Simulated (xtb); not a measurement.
# C2H4S2Si (SMILES C1=CS[SiH2]S1): GFN0-xTB

What is the vertical singlet–triplet gap of C2H4S2Si at GFN0-xTB? 

The calculation is run with xtb 6.7.1.

14 further runs of the same task are left out: 14 set aside as unsound or not needed.

## (1) The structure to begin with

C2H4S2Si: 9 atoms, total charge 0, spin state singlet. As SMILES, `C1=CS[SiH2]S1`. Geometry: relaxed at GFN2-xTB. This is one conformer, not always the lowest.

Bond lengths: C1–C2 1.327 Å, C2–S3 1.751 Å, S3–Si4 2.146 Å, C1–S5 1.751 Å, Si4–S5 2.146 Å, C1–H6 1.076 Å, C2–H7 1.076 Å, Si4–H8 1.453 Å, Si4–H9 1.453 Å. Some angles: C1–C2–S3 123.6°, C2–C1–S5 123.6°, C2–S3–Si4 96.8°, S3–Si4–S5 99.1°, C1–S5–Si4 96.8°, C1–C2–H7 122.6°, S3–C2–H7 113.8°, C2–C1–H6 122.6°, S5–C1–H6 113.7°, S3–Si4–H8 110.5°.

## (2) Energy and gradient at GFN0-xTB

Input file xcontrol:

```
$chrg 0
$spin 0
$end
```

Input file coord:

```
$coord
      0.519731376056      2.071706750427     -1.600409054946  c
      2.420247836853      0.558886501358     -0.977404146179  c
      2.089337895170     -2.085577340182      0.983318988949  s
     -1.889971789022     -1.690473402045      1.657951215440  si
     -2.586751605694      1.638638214447     -0.549116617294  s
      0.757269949921      3.690521737827     -2.809115678779  h
      4.319668256498      0.853381420620     -1.642058618732  h
     -3.256508338784     -3.834462176739      0.620661648372  h
     -2.373023580999     -1.202602808451      4.316172263168  h
$end
```

On the command line:

```console
xtb coord --grad -I xcontrol --gfn 0 > xtb.out
```

What it wrote:

```text
* xtb version 6.7.1
[...]
          :  # basis functions                  46          :
[...]
          :  # electrons                        28          :
[...]
 Zeroth order Hamiltonian       ...        0 min,  0.000 sec ( 11.176%)
[...]
         ::                     SUMMARY                     ::
         :::::::::::::::::::::::::::::::::::::::::::::::::::::
         :: total energy             -14.820494136675 Eh    ::
         :: gradient norm              0.028465321830 Eh/a0 ::
         :: HOMO-LUMO gap              3.564872770591 eV    ::
         ::.................................................::
         :: H0 energy                -14.932039407571 Eh    ::
         :: repulsion energy           0.155655053424 Eh    ::
         :: electrostat energy        -0.040885262933 Eh    ::
         :: -> Gsolv                   0.000000000000 Eh    ::
         ::    -> Gsasa                0.000000000000 Eh    ::
         ::    -> Gshift               0.000000000000 Eh    ::
         :: dispersion energy         -0.003224519594 Eh    ::
         :: short-range corr.          0.000000000000 Eh    ::
         :: add. restraining           0.000000000000 Eh    ::
         :: total charge               0.000000000000 e     ::
         :::::::::::::::::::::::::::::::::::::::::::::::::::::
[...]
        14        2.0000           -0.3863323             -10.5126 (HOMO)
        15                         -0.2553256              -6.9478 (LUMO)
[...]
     #   Z          covCN         q      C6AA      α(0)
     1   6 c        2.939    -0.143    33.352     9.442
     2   6 c        2.939    -0.143    33.353     9.442
     3  16 s        1.917    -0.105   142.824    20.150
     4  14 si       3.607     0.464   139.299    21.871
     5  16 s        1.917    -0.105   142.825    20.150
     6   1 h        0.926     0.114     1.666     2.019
     7   1 h        0.926     0.114     1.666     2.018
     8   1 h        0.921    -0.098     5.493     3.666
     9   1 h        0.921    -0.098     5.496     3.666
[...]
     #   Z sym  total        # sym  WBO       # sym  WBO       # sym  WBO
 ---------------------------------------------------------------------------
     1   6 c    3.958 --     2 c    1.799     5 s    1.058     6 h    0.960
     2   6 c    3.958 --     1 c    1.799     3 s    1.058     7 h    0.961
     3  16 s    2.276 --     2 c    1.058     4 si   1.026
     4  14 si   3.929 --     5 s    1.026     3 s    1.026     9 h    0.882
                             8 h    0.882
     5  16 s    2.277 --     1 c    1.058     4 si   1.026
     6   1 h    0.985 --     1 c    0.960
     7   1 h    0.985 --     2 c    0.961
     8   1 h    0.923 --     4 si   0.882
     9   1 h    0.923 --     4 si   0.882
 ---------------------------------------------------------------------------
[...]
          | TOTAL ENERGY              -14.820494136675 Eh   |
          | GRADIENT NORM               0.028465321830 Eh/α |
          | HOMO-LUMO GAP               3.564872770591 eV   |
           -------------------------------------------------
[...]
```

Standard error:

```text
normal termination of xtb
```

Wall time 0.039 s (1 thread of Intel Xeon Platinum 8559C (Emerald Rapids), shared host).

## (3) The triplet at the same level

Input file in.coord:

```
$coord angs
     0.2750300     1.0963000    -0.8469000  C
     1.2807400     0.2957500    -0.5172200  C
     1.1056300    -1.1036400     0.5203500  S
    -1.0001300    -0.8945600     0.8773500  Si
    -1.3688500     0.8671300    -0.2905800  S
     0.4007300     1.9529400    -1.4865200  H
     2.2858700     0.4515900    -0.8689400  H
    -1.7232700    -2.0291100     0.3284400  H
    -1.2557500    -0.6363900     2.2840200  H
$end
```

On the command line:

```console
xtb in.coord --gfn 0 --uhf 2 --grad > in.out
```

What it wrote, cut to the lines that bear on the results:

```text
* xtb version 6.7.1
[...]
          :  # basis functions                  46          :
[...]
          :  # electrons                        28          :
[...]
 Zeroth order Hamiltonian       ...        0 min,  0.000 sec ( 10.114%)
[...]
         ::                     SUMMARY                     ::
         :::::::::::::::::::::::::::::::::::::::::::::::::::::
         :: total energy             -14.689515201318 Eh    ::
         :: gradient norm              0.215524201429 Eh/a0 ::
         :: HOMO-LUMO gap              0.218205160086 eV    ::
         ::.................................................::
         :: H0 energy                -14.801060472219 Eh    ::
         :: repulsion energy           0.155655053428 Eh    ::
         :: electrostat energy        -0.040885262933 Eh    ::
         :: -> Gsolv                   0.000000000000 Eh    ::
         ::    -> Gsasa                0.000000000000 Eh    ::
         ::    -> Gshift               0.000000000000 Eh    ::
         :: dispersion energy         -0.003224519594 Eh    ::
         :: short-range corr.          0.000000000000 Eh    ::
         :: add. restraining           0.000000000000 Eh    ::
         :: total charge               0.000000000000 e     ::
         :::::::::::::::::::::::::::::::::::::::::::::::::::::
[...]
        15        0.9855           -0.2553256              -6.9478 (HOMO)
        16        0.0145           -0.2473067              -6.7296 (LUMO)
[...]
          | TOTAL ENERGY              -14.689515201318 Eh   |
          | GRADIENT NORM               0.215524201429 Eh/α |
          | HOMO-LUMO GAP               0.218205160086 eV   |
           -------------------------------------------------
[...]
```

Standard error:

```text
normal termination of xtb
```

Run time: 0.034 s. Hardware: 1 thread of Intel Xeon Platinum 8559C (Emerald Rapids), shared host.

## (4) Outcome

At GFN0-xTB:

| quantity | value |
| --- | --- |
| singlet: total energy | -14.82049 Eh |
| singlet: dipole moment | 0.51 D |
| singlet: HOMO energy | -10.51 eV |
| singlet: LUMO energy | -6.95 eV |
| singlet: HOMO–LUMO gap | 3.56 eV |
| singlet: dispersion energy | -8.47 kJ/mol |
| singlet: largest force on an atom | 0.835 eV/Å |
| singlet: mean polarisability (D4 model) | 92.4 bohr³ |
| triplet: total energy | -14.68952 Eh |
| triplet: dipole moment | 3.75 D |
| triplet: HOMO energy (partly filled) | -6.95 eV |
| triplet: LUMO energy | -6.73 eV |
| triplet: dispersion energy | -8.47 kJ/mol |
| triplet: largest force on an atom | 7.805 eV/Å |
| triplet: mean polarisability (D4 model) | 92.4 bohr³ |
| vertical energy of the triplet above the singlet | 3.564 eV |

The method runs without spin polarisation, so open shells lack the exchange term that lowers high spin: such gaps come out too high and can have the wrong sign. The largest force (singlet) is 0.84 eV/Å: the shape isn't a stationary point for this species at this level. At this shape the triplet lies 3.56 eV (344 kJ/mol) above the singlet.
